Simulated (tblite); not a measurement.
# C15H36Si15: the cost of one run

Programs: tblite 0.8.0 and PySCF 2.14.0, with routines of our own; each step states its level. All values are computed. Atoms count from 0.

## Step 1: The system as given

66 atoms, charge 0, multiplicity 1; geometry from: force field, distance geometry or constructed start.

## Step 2: Optimising the geometry with GFN2-xTB

What the job is given:

```
{"job": {"kind": "relax", "xc": "GFN2-xTB", "basis": "xTB"}, "charge": 0, "multiplicity": 1}
Si     0.004900    -0.163600    -1.557200
Si     1.538300    -2.829200    -1.562500
Si    -3.077800    -0.164100    -1.554600
Si    -1.542200    -2.827400    -1.561800
Si     1.540500     0.727000     0.965000
C      1.538200     0.727700    -0.928900
Si    -1.541400     0.729900     0.958300
C     -1.538100     0.730900    -0.924800
C      0.002700    -0.163900     1.590600
Si    -0.002800    -1.942600     0.963200
C     -0.002100    -1.943000    -0.928400
C      1.539000    -2.833800     1.591000
Si    -4.627900     0.728900     0.966600
C     -4.622300     0.727600    -0.929000
C     -3.085200    -0.156700     1.591200
Si    -3.084900    -1.941200     0.967900
C     -3.082600    -1.939900    -0.925400
C     -1.542600    -2.835200     1.590000
Si     1.540900     2.509900    -1.553100
Si    -1.538700     2.509000    -1.552900
Si    -0.002300     3.401900     0.963100
C     -0.000900     3.399600    -0.926500
C      1.544900     2.512700     1.597600
C     -1.545700     2.503800     1.589500
Si     3.083500    -0.159200    -1.554700
Si     4.618400     0.727300     0.964100
C      4.625200     0.730500    -0.927000
C      3.082400    -0.161200     1.592200
Si     3.083600    -1.941400     0.959600
C      3.084100    -1.941400    -0.922900
H      0.003600    -0.161200    -2.996700
H      1.539600    -2.830500    -2.995400
H      1.540500    -4.189300    -1.077500
H     -3.080900    -0.163100    -2.991900
H     -1.540300    -2.830000    -2.998900
H     -1.541000    -4.187200    -1.078500
H     -0.000800    -0.161700     2.676900
H      1.542400    -2.829300     2.678400
H      1.542600    -3.863300     1.227500
H     -5.805000     0.052700     1.442800
H     -4.624600     2.083500     1.445400
H     -5.508600     0.208700    -1.285900
H     -4.619600     1.756800    -1.293200
H     -3.080400    -0.162300     2.679200
H     -4.262400    -2.618900     1.444000
H     -3.974900    -2.454000    -1.293000
H     -1.539100    -2.831700     2.680400
H     -1.541800    -3.856800     1.229900
H      1.543100     2.508500    -2.995400
H      2.719100     3.187700    -1.073600
H     -1.542400     2.500800    -2.992500
H     -2.710600     3.188300    -1.075900
H     -0.000400     4.755400     1.441700
H     -0.003400     4.424200    -1.292600
H      1.542200     2.507200     2.682500
H      2.431000     3.025000     1.228200
H     -2.424900     3.016300     1.225700
H     -1.538800     2.515700     2.680300
H      3.083100    -0.162500    -2.991600
H      5.799300     0.051300     1.440600
H      4.620700     2.086700     1.443100
H      5.518400     0.214000    -1.291500
H      4.626200     1.756500    -1.288800
H      3.082800    -0.158300     2.682100
H      4.264400    -2.617300     1.443600
H      3.968100    -2.453800    -1.288300
```

Started as:

```console
$ OMP_NUM_THREADS=4 python large_run.py task.json out
```

The driver reads the jobs from task.json and runs them one after another.

**Question.** How long does this first job take on 4 threads of Intel Xeon 6975P-C, shared host, and how much memory does it need?

About 8.2 s, with a peak of 0.14 GiB.
